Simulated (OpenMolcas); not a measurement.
# Sm³⁺ in CaF2: CASSCF levels and susceptibility

Which state of Sm³⁺ lies lowest among these ligands, how large is the field, and what χT follows?

Method: state-averaged CASSCF, spin-orbit coupling by RASSI with atomic mean-field integrals. Code: OpenMolcas 26.06.

## Step 1: The atom as given

* Species: Sm³⁺ (samarium, Z = 62, 59 electrons)
* Basis: ANO-RCC-VDZP [7s6p4d2f1g], 180 functions with the ligands
* Scalar Hamiltonian: DKH2, point nucleus
* Inactive shells: 1s 2s 2p 3s 3p 3d 4s 4p 4d 5s 5p of the metal, and all ligand shells
* Active space: 5 electrons in 7 orbitals (4f)
* Some configurations of this space: 4f5
* Orbitals: optimised for the highest spin of each parity, averaged over all roots

Outer shells as boxes (Hund's rule):

4f5
```
4f [↑ ][↑ ][↑ ][↑ ][↑ ][  ][  ]
```

Sm³⁺ is taken with its 8 nearest fluoride ions at 2.224 Å, on the cation site of CaF2 (a = 5.46294 Å). The rest of the host is ab initio model potentials to 7.6 Å and point charges beyond; the distance is set by hand, nothing relaxes, and no local charge compensation is placed. Ligand basis ANO-RCC-VDZP.

```xyz
21

Sm    0.0000    0.0000    0.0000
F     1.2840    1.2840    1.2840
F     1.2840    1.2840   -1.2840
F     1.2840   -1.2840    1.2840
F     1.2840   -1.2840   -1.2840
F    -1.2840    1.2840    1.2840
F    -1.2840    1.2840   -1.2840
F    -1.2840   -1.2840    1.2840
F    -1.2840   -1.2840   -1.2840
Ca    0.0000    2.7315   -2.7315
Ca    0.0000   -2.7315    2.7315
Ca    0.0000    2.7315    2.7315
Ca    0.0000   -2.7315   -2.7315
Ca    2.7315   -2.7315    0.0000
Ca   -2.7315    2.7315    0.0000
Ca    2.7315    0.0000   -2.7315
Ca   -2.7315    0.0000    2.7315
Ca    2.7315    0.0000    2.7315
Ca   -2.7315    0.0000   -2.7315
Ca    2.7315    2.7315    0.0000
Ca   -2.7315   -2.7315    0.0000
```

Each step is its own input file, run in one work folder so that later steps find the files of earlier ones. Labels, J, g values, rates, χT and fits are worked out afterwards by a script from the matrices that RASSI stores.

## Step 2: Basis and integrals

a.inp

```
&GATEWAY
Basis set
Sm.ANO-RCC-VDZP.
Sm1 0.0 0.0 0.0 Angstrom
End of basis
Basis set
F.ANO-RCC-VDZP.
L1 1.284027 1.284027 1.284027 Angstrom
L2 1.284027 1.284027 -1.284027 Angstrom
L3 1.284027 -1.284027 1.284027 Angstrom
L4 1.284027 -1.284027 -1.284027 Angstrom
End of basis
Basis set
Ca.EMB-AIMP.Pascual.0s.0s.ECP.CaF2.
PseudoCharge
* 21 symmetry-unique lattice sites within 7.6 angstrom
End of basis
Basis set
F.EMB-AIMP.Pascual.0s.0s.ECP.CaF2.
PseudoCharge
* 40 symmetry-unique lattice sites within 7.6 angstrom
End of basis
Symmetry
XYZ
AngMom=0.0 0.0 0.0
AMFI
RICD
XField
1348 Angstrom 0
* Evjen-weighted lattice charges
&SEWARD
```

Run with:

```console
$ OMP_NUM_THREADS=1 MOLCAS_MEM=2457 MOLCAS_PROJECT=a pymolcas a.inp > a.log
```

Log:

```text
Basis set label: SM.ANO-RCC...7S6P4D2F1G.

      Electronic valence basis set:
      ------------------
      Associated Effective Charge  62.000000 au
      Associated Actual Charge     62.000000 au
      Nuclear Model: Point charge

      Shell  nPrim  nBasis  Cartesian Spherical Contaminant
         s      25       7        X
         p      22       6        X
         d      15       4                 X
         f      11       2                 X
         g       4       1                 X
                  Relativistic Douglas-Kroll-Hess integrals:
                    - DKH order of Hamiltonian: 2
                    - DKH order of Properties : 0
                  Atomic mean-field integrals
```

## Step 3: Reference wave functions, sextets, 21 roots

a.inp

```
&RASSCF
FileOrb=start.orb
Symmetry=2
Spin=6
nActEl=5 0 0
Inactive=35 32
Ras2=0 7
CIRoot=21 21 1
SDav=21
CIMx=300
Iter=150 100
PrWF=0.3
OrbListing=Nothing
MaxOrb=0
LevShft=1.0
>>> COPY $Project.JobIph JOB001
```

Run with:

```console
$ OMP_NUM_THREADS=1 MOLCAS_MEM=2457 MOLCAS_PROJECT=a pymolcas a.inp > a.log
```

start.orb holds start orbitals that the driver prepared beforehand, or those of the step before.

Log:

```text
Wave function specifications:
      -----------------------------

      Number of closed shell electrons         134
      Number of electrons in active shells       5
      Max number of holes in RAS1 space          0
      Max nr of electrons in RAS3 space          0
      Number of inactive orbitals               67
      Number of active orbitals                  7
      Number of secondary orbitals             106
      Spin quantum number                      2.5
      State symmetry                             2
Orbital specifications:
      -----------------------

      Symmetry species                           1   2
                                                ag  au
      Frozen orbitals                            0   0
      Inactive orbitals                         35  32
      Active orbitals                            0   7
      RAS1 orbitals                              0   0
      RAS2 orbitals                              0   7
      RAS3 orbitals                              0   0
      Secondary orbitals                        57  49
      Deleted orbitals                           0   0
      Number of basis functions                 92  88
      Number of CSFs                            21
      Number of root(s) required                21
      Iter CI   SX   CI       RASSCF       Energy    max ROT     max BLB   max BLB  Level Ln srch  Step   QN
          iter iter root      energy       change     param      element    value   shift minimum  type update
 Nr of preliminary CI iterations:   1
      Total energies have been shifted. Add               -11000.00 au
        1   1    9    0  -216.07938989    0.00E+00  -5.04E-02   14  53 2 -3.09E-01*  0.82   0.00    SX    NO
        2   1   10    0  -216.90925712   -8.30E-01* -1.89E-02    7  50 2 -6.55E-02*  0.46   0.00    SX    NO
        3   1   10    0  -216.99110837   -8.19E-02* -6.39E-03   17  57 1  2.47E-02*  0.47   0.00    SX    NO
        4   1    9    0  -217.00267561   -1.16E-02* -3.24E-03   12  52 2  1.12E-02*  0.50   0.00    SX    NO
        5   1    9    0  -217.00470393   -2.03E-03* -2.76E-03   29  36 1  4.39E-03*  0.50   1.52    QN   YES
        6   1    8    0  -217.00523962   -5.36E-04* -6.58E-04    7  50 2 -2.58E-03*  0.51   0.93    QN   YES
        7   1    8    0  -217.00526331   -2.37E-05*  1.21E-04   12  52 2 -4.70E-04*  0.50   1.01    QN   YES
        8   1    7    0  -217.00526653   -3.22E-06* -9.08E-05   12  52 2 -2.08E-04*  0.50   1.39    QN   YES
        9   1    6    0  -217.00526715   -6.17E-07*  1.76E-05   11  48 2  5.60E-05   0.50   1.08    QN   YES
       10   1    5    0  -217.00526718   -3.24E-08*  8.06E-06   11  48 2  2.04E-05   0.50   1.17    QN   YES
       11   1    4    0  -217.00526719   -5.33E-09   7.47E-07   11  51 2  2.36E-06   0.50   1.02    QN   YES
      Convergence after 11 iterations
       12   1    4    0  -217.00526719   -1.22E-10   7.47E-07   30  36 1 -8.92E-07   0.50   1.02    QN   YES
      Natural orbitals and occupation numbers for root  1
      sym 2:   0.883215   0.233571   1.000000   0.233571   0.883215   0.883215   0.883215
      Natural orbitals and occupation numbers for root  2
      sym 2:   1.000000   0.233571   0.883215   0.233571   0.883215   0.883215   0.883215
      Natural orbitals and occupation numbers for root  3
      sym 2:   0.233571   0.233571   0.883215   0.883215   0.883215   0.883215   1.000000
::    RASSCF root number  1 Total energy: -11217.03897101
::    RASSCF root number  2 Total energy: -11217.03897101
::    RASSCF root number  3 Total energy: -11217.03897101
::    RASSCF root number  4 Total energy: -11217.03629545
::    RASSCF root number  5 Total energy: -11217.03629545
::    RASSCF root number  6 Total energy: -11217.03629545
::    RASSCF root number  7 Total energy: -11217.03353901
::    RASSCF root number  8 Total energy: -11217.03353901
::    RASSCF root number  9 Total energy: -11217.03352698
::    RASSCF root number 10 Total energy: -11217.03352698
::    RASSCF root number 11 Total energy: -11217.03352698
::    RASSCF root number 12 Total energy: -11217.00541824
::    RASSCF root number 13 Total energy: -11217.00541824
::    RASSCF root number 14 Total energy: -11217.00541824
::    RASSCF root number 15 Total energy: -11217.00495842
::    RASSCF root number 16 Total energy: -11217.00495842
::    RASSCF root number 17 Total energy: -11217.00495842
::    RASSCF root number 18 Total energy: -11217.00386147
::    RASSCF root number 19 Total energy: -11216.89405372
::    RASSCF root number 20 Total energy: -11216.89405372
::    RASSCF root number 21 Total energy: -11216.89405372
```

## Step 4: Reference wave functions, quartets, 162 roots

a.inp

```
&RASSCF
FileOrb=start.orb
Symmetry=2
Spin=4
nActEl=5 0 0
Inactive=35 32
Ras2=0 7
CIRoot=162 162 1
SDav=224
CIMx=300
Iter=150 100
PrWF=0.3
OrbListing=Nothing
MaxOrb=0
CIOnly
LevShft=1.0
>>> COPY $Project.JobIph JOB002
```

Log:

```text
Wave function specifications:
      -----------------------------

      Number of closed shell electrons         134
      Number of electrons in active shells       5
      Max number of holes in RAS1 space          0
      Max nr of electrons in RAS3 space          0
      Number of inactive orbitals               67
      Number of active orbitals                  7
      Number of secondary orbitals             106
      Spin quantum number                      1.5
      State symmetry                             2
Orbital specifications:
      -----------------------

      Symmetry species                           1   2
                                                ag  au
      Frozen orbitals                            0   0
      Inactive orbitals                         35  32
      Active orbitals                            0   7
      RAS1 orbitals                              0   0
      RAS2 orbitals                              0   7
      RAS3 orbitals                              0   0
      Secondary orbitals                        57  49
      Deleted orbitals                           0   0
      Number of basis functions                 92  88
      Number of CSFs                           224
      Number of root(s) required               162
      Iter CI   SX   CI       RASSCF       Energy    max ROT     max BLB   max BLB  Level Ln srch  Step   QN
          iter iter root      energy       change     param      element    value   shift minimum  type update
 Nr of preliminary CI iterations:   1
        1   1    0    0-11216.88219615    0.00E+00   0.00E+00   34  41 2 -9.99E-03*  0.00   0.00    SX    NO
      Natural orbitals and occupation numbers for root  1
      sym 2:   0.814573   0.310192   0.748696   0.748696   0.748696   0.814573   0.814573
      Natural orbitals and occupation numbers for root  2
      sym 2:   1.081548   0.299612   0.542362   0.599584   0.620511   0.949417   0.906966
      Natural orbitals and occupation numbers for root  3
      sym 2:   0.941478   0.298381   0.605882   0.576276   0.580985   0.988280   1.008718
::    RASSCF root number  1 Total energy: -11216.93752333
::    RASSCF root number  2 Total energy: -11216.93709104
::    RASSCF root number  3 Total energy: -11216.93709104
::    RASSCF root number  4 Total energy: -11216.93709104
::    RASSCF root number  5 Total energy: -11216.93703515
::    RASSCF root number  6 Total energy: -11216.93703515
::    RASSCF root number  7 Total energy: -11216.93703515
::    RASSCF root number  8 Total energy: -11216.93702114
::    RASSCF root number  9 Total energy: -11216.93702114
::    RASSCF root number 10 Total energy: -11216.93702114
::    RASSCF root number 11 Total energy: -11216.93686315
::    RASSCF root number 12 Total energy: -11216.93686315
::    RASSCF root number 13 Total energy: -11216.93601963
::    RASSCF root number 14 Total energy: -11216.93601963
::    RASSCF root number 15 Total energy: -11216.93601963
::    RASSCF root number 16 Total energy: -11216.93528640
::    RASSCF root number 17 Total energy: -11216.93528640
::    RASSCF root number 18 Total energy: -11216.93436886
::    RASSCF root number 19 Total energy: -11216.93430242
::    RASSCF root number 20 Total energy: -11216.93428794
::    RASSCF root number 21 Total energy: -11216.93428794
::    RASSCF root number 22 Total energy: -11216.93428794
::    RASSCF root number 23 Total energy: -11216.93397393
::    RASSCF root number 24 Total energy: -11216.93397393
::    RASSCF root number 25 Total energy: -11216.93397393
::    RASSCF root number 26 Total energy: -11216.93277654
::    RASSCF root number 27 Total energy: -11216.93277654
::    RASSCF root number 28 Total energy: -11216.93277654
::    RASSCF root number 29 Total energy: -11216.93233807
::    RASSCF root number 30 Total energy: -11216.93233807
```

CIOnly: the orbitals of an earlier block are kept, and only the CI is solved.

## Step 5: CASSCF: doublets, 162 roots

a.inp

```
&RASSCF
FileOrb=start.orb
Symmetry=2
Spin=2
nActEl=5 0 0
Inactive=35 32
Ras2=0 7
CIRoot=162 162 1
SDav=490
CIMx=300
Iter=150 100
PrWF=0.3
OrbListing=Nothing
MaxOrb=0
CIOnly
LevShft=1.0
>>> COPY $Project.JobIph JOB003
```

Log:

```text
Wave function specifications:
      -----------------------------

      Number of closed shell electrons         134
      Number of electrons in active shells       5
      Max number of holes in RAS1 space          0
      Max nr of electrons in RAS3 space          0
      Number of inactive orbitals               67
      Number of active orbitals                  7
      Number of secondary orbitals             106
      Spin quantum number                      0.5
      State symmetry                             2
Orbital specifications:
      -----------------------

      Symmetry species                           1   2
                                                ag  au
      Frozen orbitals                            0   0
      Inactive orbitals                         35  32
      Active orbitals                            0   7
      RAS1 orbitals                              0   0
      RAS2 orbitals                              0   7
      RAS3 orbitals                              0   0
      Secondary orbitals                        57  49
      Deleted orbitals                           0   0
      Number of basis functions                 92  88
      Number of CSFs                           490
      Number of root(s) required               162
      Iter CI   SX   CI       RASSCF       Energy    max ROT     max BLB   max BLB  Level Ln srch  Step   QN
          iter iter root      energy       change     param      element    value   shift minimum  type update
 Nr of preliminary CI iterations:   1
        1   1    0    0-11216.85152739    0.00E+00   0.00E+00   35  42 2 -1.28E-02*  0.00   0.00    SX    NO
      Natural orbitals and occupation numbers for root  1
      sym 2:   0.999841   0.314383   0.610935   0.530928   0.571105   0.969640   1.003169
      Natural orbitals and occupation numbers for root  2
      sym 2:   1.006837   0.316459   0.538896   0.541943   0.630304   0.971109   0.994452
      Natural orbitals and occupation numbers for root  3
      sym 2:   0.984580   0.313792   0.535179   0.641870   0.534141   1.008190   0.982248
::    RASSCF root number  1 Total energy: -11216.88676592
::    RASSCF root number  2 Total energy: -11216.88676592
::    RASSCF root number  3 Total energy: -11216.88676592
::    RASSCF root number  4 Total energy: -11216.88640842
::    RASSCF root number  5 Total energy: -11216.88640842
::    RASSCF root number  6 Total energy: -11216.88640842
::    RASSCF root number  7 Total energy: -11216.88634815
::    RASSCF root number  8 Total energy: -11216.88624728
::    RASSCF root number  9 Total energy: -11216.88624728
::    RASSCF root number 10 Total energy: -11216.88349345
::    RASSCF root number 11 Total energy: -11216.88349345
::    RASSCF root number 12 Total energy: -11216.88349345
::    RASSCF root number 13 Total energy: -11216.88302028
::    RASSCF root number 14 Total energy: -11216.88302028
::    RASSCF root number 15 Total energy: -11216.88302028
::    RASSCF root number 16 Total energy: -11216.88257209
::    RASSCF root number 17 Total energy: -11216.88257209
::    RASSCF root number 18 Total energy: -11216.87927101
::    RASSCF root number 19 Total energy: -11216.87916518
::    RASSCF root number 20 Total energy: -11216.87916518
::    RASSCF root number 21 Total energy: -11216.87916518
::    RASSCF root number 22 Total energy: -11216.87879873
::    RASSCF root number 23 Total energy: -11216.87879873
::    RASSCF root number 24 Total energy: -11216.87879873
::    RASSCF root number 25 Total energy: -11216.87686749
::    RASSCF root number 26 Total energy: -11216.87686749
::    RASSCF root number 27 Total energy: -11216.87686749
::    RASSCF root number 28 Total energy: -11216.87617435
::    RASSCF root number 29 Total energy: -11216.87617435
::    RASSCF root number 30 Total energy: -11216.87597368
```

CIOnly: the orbitals of an earlier block are kept, and only the CI is solved.

[end of part 1 of 2]

Timing: the OpenMolcas run behind this (21 atoms in its input) needed 1.7 min (wall time) on one thread of Arm Neoverse V2. The machine was shared, so the time is rough.
